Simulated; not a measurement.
**C3H4F2 (SMILES C/C(F)=C\F) at wB97X/6-31G(d) (spherical functions)**

Aim: the electronic atomisation energy of C3H4F2 at wB97X/6-31G* (spherical functions), from 4 runs. 

The calculation is run with an electronic-structure code.

51 further runs of the same task are left out: 51 set aside as unsound or not needed.

## (1) The structure to begin with

The species is C3H4F2 (9 atoms), meant as a singlet with charge 0. SMILES: `C/C(F)=C\F`. The coordinates come from a PBE0-D4/def2-TZVP relaxation.

Bond lengths: C1–C2 1.476 Å, C2–F3 1.346 Å, C2–C4 1.323 Å, C4–F5 1.339 Å, C1–H6 1.089 Å, C1–H7 1.093 Å, C1–H8 1.093 Å, C4–H9 1.082 Å. Some angles: C1–C2–F3 114.4°, C1–C2–C4 128.4°, F3–C2–C4 117.1°, C2–C4–F5 120.9°, C2–C1–H6 110.3°, C2–C1–H7 110.4°, C2–C1–H8 110.3°, C2–C4–H9 124.5°, F5–C4–H9 114.6°, H6–C1–H7 109.0°.

## (2) A single-point energy at wB97X/6-31G(d) (spherical functions)

molecule.yaml reads:

```yaml
crystal:
  periodic: [false, false, false]
  atoms:
    - {symbol: C, position_ang: [-0.083600, -0.905600, -0.707100]}
    - {symbol: C, position_ang: [0.463600, 0.193800, 0.110900]}
    - {symbol: F, position_ang: [1.803900, 0.306600, 0.067200]}
    - {symbol: C, position_ang: [-0.190800, 1.061800, 0.864700]}
    - {symbol: F, position_ang: [-1.525900, 1.018200, 0.962800]}
    - {symbol: H, position_ang: [-1.168900, -0.934100, -0.623300]}
    - {symbol: H, position_ang: [0.324300, -1.864700, -0.376800]}
    - {symbol: H, position_ang: [0.189000, -0.770100, -1.757300]}
    - {symbol: H, position_ang: [0.276900, 1.847900, 1.441900]}
basis:
  gaussian:
    orbitals: 6-31G_st_-spherical.json
output:
  orbitals: {seedname: orbitals}
hamiltonian:
  xc: {name: wB97X}
accuracy: high
```

The basis set 6-31G* is read from a file made from the Basis Set Exchange's data (not shown).

The run is started by

```console
$ dft run molecule.yaml --threads 1 --pin off --max-ram 3480MiB --events-out events.jsonl --progress --plain --runs-dir runs
```

What it wrote:

```text
Warning: RAYON_NUM_THREADS=1 ignored (pool sized by the plan → 1); use --threads N
Functional definition: wB97X
  name "wB97X"
  parameter omega = 0.3/bohr
  parameter cx = 0.157706
  parameter cx1 = 0.726479
  parameter cx2 = 1.04760
  parameter cx3 = -5.70635
  parameter cx4 = 13.2794
  parameter css1 = -4.33879
  parameter css2 = 18.2308
  parameter css3 = -31.7430
  parameter css4 = 17.2901
  parameter cos1 = 2.37031
  parameter cos2 = -11.3995
  parameter cos3 = 6.58405
  parameter cos4 = -3.78132
  exchange = spin_sum(e_x_unif_sr(omega)*poly(b97_u_x, 1 - cx, cx1, cx2, cx3, cx4)) + cx*exact_x_sr(omega)
      + exact_x_lr(omega)
  correlation = spin_sum(e_c_pw_same_spin*poly(b97_u_same, 1, css1, css2, css3, css4))
      + integral(e_c_pw_opposite_spin*poly(b97_u_opposite, 1, cos1, cos2, cos3, cos4))
1853 factors; integrals over basis functions are off by at most 3.1e-9 eV
313 factors; integrals over basis functions are off by at most 2.0e-9 eV
mean field evaluation 1: about -8604.8485 eV, gradient 3.0e1 eV
mean field evaluation 2: about -8605.7708 eV, gradient 2.2e1 eV
mean field evaluation 4: about -8606.4796 eV, gradient 1.1e0 eV
mean field evaluation 8: about -8606.6553 eV, gradient 6.6e-2 eV
mean field evaluation 16: about -8606.6553 eV, gradient 5.1e-5 eV
mean field -8606.65526869 eV, -316.2887473237 hartree, gradient 3.3e-8 eV, S^2 0.000000; 0 other end points of the search recorded, 0 dependent functions left out
reference -8606.65526692 eV, -316.2887472590 hartree; 20, 20 occupied and 58, 58 virtual orbitals, 1853 factors
Total energy: -8606.65526692 eV, -316.2887472590 hartree
```

It took 24 s on 1 thread of Arm Neoverse V2, shared host; peak memory 0.43 GiB.

## (3) The C atom

job.yaml reads:

```yaml
crystal:
  periodic: [false, false, false]
  atoms:
    - {symbol: C, position_ang: [0.000000, 0.000000, 0.000000]}
basis:
  gaussian: {orbitals: 6-31G_st_-spherical.json}
magnetization: {spin_polarized: true, initial_magnetization: 2}
hamiltonian: {xc: {name: wB97X}}
accuracy: high
```

The basis set 6-31G* is read from a file made from the Basis Set Exchange's data (not shown).

Run the same way, it converges to -37.83308 Eh (log not shown).

## (4) The F atom at the same level

in.yaml reads:

```yaml
crystal:
  periodic: [false, false, false]
  atoms:
    - {symbol: F, position_ang: [0.000000, 0.000000, 0.000000]}
basis:
  gaussian: {orbitals: 6-31G_st_-spherical.json}
total_charge: 0
magnetization: {spin_polarized: true, initial_magnetization: 1}
hamiltonian: {xc: {name: wB97X}}
accuracy: high
```

The basis set 6-31G* is read from a file made from the Basis Set Exchange's data (not shown).

Run the same way, it converges to -99.69411 Eh (log not shown).

## (5) The H atom at the same level

molecule.yaml reads:

```yaml
crystal:
  periodic: [false, false, false]
  atoms:
    - {symbol: H, position_ang: [0.000000, 0.000000, 0.000000]}
basis:
  gaussian: {orbitals: "6-31G*"}
magnetization: {spin_polarized: true, initial_magnetization: 1}
hamiltonian: {xc: {name: wB97X}}
accuracy: high
```

Run the same way, it converges to -0.49932 Eh (log not shown).

## (6) Results

At wB97X/6-31G* (spherical functions):

| quantity | value |
| --- | --- |
| molecule: total energy | -316.28875 Eh |
| molecule: HOMO energy | -9.13 eV |
| molecule: LUMO energy | 3.41 eV |
| molecule: HOMO–LUMO gap | 12.54 eV |
| C atom: total energy | -37.83308 Eh |
| C atom: ⟨S²⟩ | 2.004 |
| F atom: total energy | -99.69411 Eh |
| F atom: ⟨S²⟩ | 0.751 |
| H atom: total energy | -0.49932 Eh |
| H atom: ⟨S²⟩ | 0.750 |
| electronic atomisation energy | 38.205 eV |

Taking the molecule apart into free atoms costs 38.21 eV (3686 kJ/mol), before zero-point energy and without spin-orbit coupling.
